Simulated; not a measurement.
This session for a single point in a Gaussian basis of CH₆O₂Sn, SMILES C[O][SnH2][OH] with the DFT code, driven from Python holds a mistake.

The cells in order, each with its output:

In [1]:
```python
import dft as az
```

In [2]:
```python
geometry_ang = [
    ('C', (-1.2023, 0.6883, -0.5377)),
    ('O', (-1.0096, 0.3561, 0.7775)),
    ('Sn', (0.5757, -0.808, 0.7654)),
    ('O', (2.2852, 0.2848, 0.3494)),
    ('H', (-1.452, -0.1662, -1.1985)),
    ('H', (-2.1505, 1.3974, -0.5778)),
    ('H', (-0.3708, 1.3185, -0.9553)),
    ('H', (0.4598, -2.0534, -0.4275)),
    ('H', (0.804, -1.5176, 2.4032)),
    ('H', (2.1438, 0.4489, -0.5959)),
]
ch6o2sn = az.Crystal.molecule()
for symbol, xyz in geometry_ang:
    ch6o2sn = ch6o2sn.atom(symbol, xyz)
```

In [3]:
```python
model = (
    ch6o2sn.calculation()
    .basis(gaussian='def2-TZVP')  # the orbital basis, by name
    .functional('R2SCAN0')
)
report = model.session().execute().report
```
```text
Traceback (most recent call last):
  File "<cell 3>", line 6, in <module>
    report = model.session().execute().report
             ^^^^^^^^^^^^^^^^^^^^^^^
AttributeError: 'dft.Session' object has no attribute 'execute'
```

Find the fault and give the corrected session.

The fault: a session has to be planned before it's executed. The change:

```diff
--- before
+++ after
@@
 )
-report = model.session().execute().report
+report = model.session().plan(threads=1).execute().report
```

The cells in order, each with its output:

(earlier cells as before)

**Cell 3**
```python
model = (
    ch6o2sn.calculation()
    .basis(gaussian='def2-TZVP')  # the orbital basis, by name
    .functional('R2SCAN0')
)
report = model.session().plan(threads=1).execute().report
```

**Cell 4**
```python
for key in ('converged', 'free_energy_ev', 'reference_energy_ev', 'n_frozen', 'n_occupied', 'n_virtual'):
    print(f'{key:22s} {report[key]}')
```
Output:
```text
converged              True
free_energy_ev         -11059.976676149321
reference_energy_ev    -11059.976676149321
n_frozen               0
n_occupied             [25, 25]
n_virtual              [154, 154]
```

**Cell 5**
```python
state = report['mean_field']['state']
print(f'mean field: {state["energy"]["hartree"]:.7f} Ha, <S^2> = {abs(state["spin_squared"]):.4f}, stability: {state.get("stability", {}).get("kind")}')
```
Output:
```text
mean field: -406.4466461 Ha, <S^2> = 0.0000, stability: minimum
```

Caveats:
- Total energies depend on the basis set; only differences at equal settings carry meaning.
- The geometry is a force-field or estimated start, not a minimum of this method, and the basis set is short of its limit.
- def2 sets replace the cores of elements past krypton by effective core potentials.
- Timing: 5.3 s on 1 thread of Intel(R) Xeon(R) 6975P-C (Granite Rapids) (shared host), peak memory 0.38 GiB.

(Lines on the test bed's own set-up are left out of the output.)
